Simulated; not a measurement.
# AlB2Ru3: one candidate of a structure search

The task: take a trial cell of AlB2Ru3 to zero force and stress.

Computed with an electronic-structure code (DFT PBE, scalar-relativistic, plane waves, PAW, unless a step's input says otherwise).

**1. The system as given**

Symmetry: P4/mmm, No. 123, tetragonal system. The conventional cell has a = 3.936 Å, b = 3.936 Å, c = 5.375 Å, α = 90.00°, β = 90.00°, γ = 90.00°. Al (site symmetry 4/mmm) is surrounded by 4 B at 1.97 Å. Around B (site symmetry mmm) lie 2 Al at 1.97 Å and 2 Ru at 1.97 Å. Ru (site symmetry 4/mmm) is surrounded by 4 B at 1.97 Å. Ru (site symmetry 4/mmm) has 6 Ru at 2.69 to 2.78 Å as nearest neighbours. Around Ru (site symmetry 4/mmm) lie 2 Al at 2.69 Å and 4 Ru at 2.78 Å.

Coordinates:

```cif
data_structure
_symmetry_space_group_name_H-M 'P 1'
_symmetry_Int_Tables_number 1
_cell_length_a 3.9364
_cell_length_b 3.9364
_cell_length_c 5.3748
_cell_angle_alpha 90.000
_cell_angle_beta 90.000
_cell_angle_gamma 90.000
_cell_volume 83.28
loop_
_atom_site_label
_atom_site_type_symbol
_atom_site_fract_x
_atom_site_fract_y
_atom_site_fract_z
_atom_site_occupancy
Al1 Al 0.50000 0.50000 0.00000 1
B1 B 0.00000 0.50000 0.00000 1
B2 B 0.50000 0.00000 0.00000 1
Ru1 Ru 0.00000 0.00000 0.00000 1
Ru2 Ru 0.00000 0.00000 0.50000 1
Ru3 Ru 0.50000 0.50000 0.50000 1
```

Recipe of the guess: random cell by space group and Wyckoff sites (P4/mmm, No. 123). Lengths come from tabulated atomic sizes and are only a guess.

**2. A first look at the guess**

Input file input.yaml:

```yaml
crystal:
  lattice:
    - [3.9364173, 0.0, 0.0]
    - [0.0, 3.9364173, 0.0]
    - [0.0, 0.0, 5.37478009]
  atoms:
    - { symbol: Al, position: [0.5, 0.5, 0.0] }
    - { symbol: B, position: [0.0, 0.5, 0.0] }
    - { symbol: B, position: [0.5, 0.0, 0.0] }
    - { symbol: Ru, position: [0.0, 0.0, 0.0] }
    - { symbol: Ru, position: [0.0, 0.0, 0.5] }
    - { symbol: Ru, position: [0.5, 0.5, 0.5] }
basis:
  ecutwfc: 420
kpoints:
  mp_grid: { grid: [4, 4, 4] }
hamiltonian:
  xc: pbe
scf:
  occupations: { method: gaussian, width: 0.1 }
  lower_state_search: "off"
output:
  forces: true
  stress: true
  eigenvalues: true
```

Started as:

```
$ dft run input.yaml --threads 1 --pin off --max-ram 2560MiB --backend cpu --events-out ev --progress --plain --runs-dir out
```

Standard output, cut to the lines that bear on the results:

```text
Warning: RAYON_NUM_THREADS=1 ignored (pool sized by the plan → 1); use --threads N
[...]
Pseudopotentials: kind: paw
Pseudopotential: Al, paw, valence charge 3, recommended cutoff 420 eV (normal), Al.paw
Pseudopotential: B, paw, valence charge 3, recommended cutoff 420 eV (normal), B.paw
Pseudopotential: Ru, paw, valence charge 16, recommended cutoff 420 eV (normal), Ru.paw
Functional definition: PBE
[...]
Crystal: 6 atoms, lattice volume = 83.284 Å³
Basis set: ecut = 420 eV, 1625 PW (Γ), exchange–correlation on 54×54×72 points (8 copies of the dense FFT grid, shifted against one another)
Bands: 35, of which v1, the nominal top of the filled ones, is band 29 counted from 1 (28 counted from 0)
Symmetry: 16 space group operations
[...]
SCF converged after 7 iterations
Free energy (F): -18477.154254 eV
[...]
E sigma→0 (E₀):  -18477.138144 eV
Entropy (-TS):   -0.032219 eV (-5.370 meV/atom)
Fermi energy:    13.849708 eV
[...]
--- Forces (eV/Å), atoms counted from 1 ---
  atom   1  Al     0.00000000    -0.00000000     0.00000000
  atom   2  B     -0.00000000     0.00000000     0.00000000
  atom   3  B      0.00000000    -0.00000000     0.00000000
  atom   4  Ru     0.00000000     0.00000000     0.00000000
  atom   5  Ru     0.00000000    -0.00000000     0.00000000
  atom   6  Ru     0.00000000     0.00000000     0.00000000
[...]
--- Stress (GPa, compression-positive) ---
       14.719338       0.000000       0.000000
        0.000000      14.719338       0.000000
        0.000000       0.000000      -3.293060
  P = ⅓ Tr σ = 8.7152 GPa (87.152 kbar)
--- Band table (eV; the first three rows and the last of 18) ---
[...]
```

It took 2.5 s on 1 thread of Arm Neoverse V2, shared host; peak memory 0.34 GiB.

From the probe: pressure 8.7 GPa, largest force 0.00 eV/Å, gap on this mesh none (metal). A guess like this is first relaxed loosely on the coarse mesh.

[end of part 1 of 4]
